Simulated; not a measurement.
**CH4N (methyl amino radical) at UBHLYP/def2-TZVP**

What is the electronic atomisation energy of CH4N (methyl amino radical) at UBHLYP/def2-TZVP? 

The results are computed with an electronic-structure code.

53 further runs of the same task are left out: 53 set aside as unsound or not needed.

## Step 1: Starting point

The species is CH4N (6 atoms), meant as a doublet with charge 0. SMILES: `C[NH]`. The coordinates come from a PBE0-D4/def2-TZVP relaxation.

Bond lengths: C1–N2 1.430 Å, C1–H3 1.101 Å, C1–H4 1.091 Å, C1–H5 1.101 Å, N2–H6 1.025 Å. Angles: C1–N2–H6 106.9°, N2–C1–H3 111.4°, N2–C1–H4 110.8°, N2–C1–H5 111.7°, H3–C1–H4 108.5°, H3–C1–H5 105.6°, H4–C1–H5 108.6°.

## Step 2: The energy at UBHLYP/def2-TZVP

The input, job.yaml:

```yaml
crystal:
  periodic: [false, false, false]
  atoms:
    - {symbol: C, position_ang: [-0.068100, -0.273300, -0.237300]}
    - {symbol: "N", position_ang: [-0.284200, 0.423100, 0.992400]}
    - {symbol: H, position_ang: [-0.267300, 0.373500, -1.106000]}
    - {symbol: H, position_ang: [-0.712900, -1.151300, -0.303700]}
    - {symbol: H, position_ang: [0.978900, -0.597100, -0.342200]}
    - {symbol: H, position_ang: [0.353600, 1.225100, 0.996700]}
basis:
  gaussian:
    orbitals: def2-TZVP
magnetization:
  spin_polarized: true
  initial_magnetization: 1
hamiltonian:
  xc: {name: BHLYP}
accuracy: high
output: {orbitals: {seedname: orbitals}}
```

Command:

```console
$ dft run job.yaml --threads 1 --pin off --max-ram 3480MiB --events-out events.jsonl --progress --plain --runs-dir runs
```

Standard output:

```text
Warning: RAYON_NUM_THREADS=1 ignored (pool sized by the plan → 1); use --threads N
Functional definition: BHLYP
  name "BHLYP"
  parameter a = 0.5
  exchange = (1 - a)*b88_x + a*exact_x
  correlation = lyp_c
1574 factors; integrals over basis functions are off by at most 3.6e-9 eV
mean field evaluation 1: about -2586.6834 eV, gradient 2.5e1 eV
mean field evaluation 2: about -2587.6422 eV, gradient 2.2e1 eV
mean field evaluation 4: about -2589.7284 eV, gradient 1.0e0 eV
mean field evaluation 8: about -2589.7676 eV, gradient 2.0e-2 eV
mean field evaluation 16: about -2589.7676 eV, gradient 7.6e-5 eV
mean field -2589.76764903 eV, -95.1722056943 hartree, gradient 3.7e-8 eV, S^2 0.755586; 0 other end points of the search recorded, 0 dependent functions left out
reference -2589.76767199 eV, -95.1722065382 hartree; 9, 8 occupied and 77, 78 virtual orbitals, 1574 factors
Total energy: -2589.76767199 eV, -95.1722065382 hartree
```

It took 6 s on 1 thread of Arm Neoverse V2, shared host; peak memory 0.24 GiB.

## Step 3: The C atom

The input, molecule.yaml:

```yaml
crystal:
  periodic: [false, false, false]
  atoms:
    - symbol: C
      position_ang: [0.000000, 0.000000, 0.000000]
basis:
  gaussian:
    orbitals: def2-TZVP
magnetization:
  spin_polarized: true
  initial_magnetization: 2
hamiltonian:
  xc: {name: BHLYP}
accuracy: high
```

Run the same way, it converges to -37.84774 Eh (log not shown).

## Step 4: The H atom at the same level

The input, molecule.yaml:

```yaml
crystal:
  periodic: [false, false, false]
  atoms:
    - {symbol: H, position_ang: [0.000000, 0.000000, 0.000000]}
basis:
  gaussian:
    orbitals: def2-TZVP
hamiltonian:
  xc: {name: BHLYP}
accuracy: high
magnetization:
  spin_polarized: true
  initial_magnetization: 1
```

Command:

```console
$ dft run molecule.yaml --threads 1 --pin off --max-ram 3480MiB --events-out events.jsonl --progress --plain --runs-dir runs
```

Standard output:

```text
Warning: RAYON_NUM_THREADS=1 ignored (pool sized by the plan → 1); use --threads N
[... 5 set-up lines as earlier in the session ...]
21 factors; integrals over basis functions are off by at most 4.9e-8 eV
mean field evaluation 1: about -13.5552 eV, gradient 8.5e-1 eV
mean field evaluation 2: about -13.5661 eV, gradient 1.6e-1 eV
mean field evaluation 4: about -13.5661 eV, gradient 2.4e-3 eV
mean field evaluation 8: about -13.5661 eV, gradient 2.2e-9 eV
mean field -13.56607343 eV, -0.4985440032 hartree, gradient 5.5e-10 eV, S^2 0.750000; 0 other end points of the search recorded, 0 dependent functions left out
reference -13.56608916 eV, -0.4985445813 hartree; 1, 0 occupied and 5, 6 virtual orbitals, 21 factors
Total energy: -13.56608916 eV, -0.4985445813 hartree
```

Run time: 0.12 s. Hardware: 1 thread of Arm Neoverse V2, shared host.

## Step 5: The N atom

The input, molecule.yaml:

```yaml
basis:
  gaussian: {orbitals: def2-TZVP}
crystal:
  periodic: [false, false, false]
  atoms:
    - {symbol: "N", position_ang: [0.000000, 0.000000, 0.000000]}
magnetization: {spin_polarized: true, initial_magnetization: 3}
hamiltonian: {xc: {name: BHLYP}}
accuracy: high
```

Run the same way, it converges to -54.59085 Eh (log not shown).

## Step 6: What came out

Level: UBHLYP/def2-TZVP.

| quantity | value |
| --- | --- |
| molecule: total energy | -95.17221 Eh |
| molecule: HOMO energy (highest over α and β) | -9.16 eV |
| molecule: LUMO energy (lowest over α and β) | -0.63 eV |
| molecule: ⟨S²⟩ | 0.756 |
| C atom: total energy | -37.84774 Eh |
| C atom: ⟨S²⟩ | 2.005 |
| H atom: total energy | -0.49854 Eh |
| H atom: ⟨S²⟩ | 0.750 |
| N atom: total energy | -54.59085 Eh |
| N atom: ⟨S²⟩ | 3.754 |
| electronic atomisation energy | 20.121 eV |

What this shows: Taking the molecule apart into free atoms costs 20.12 eV (464 kcal/mol), before zero-point energy and without spin-orbit coupling.
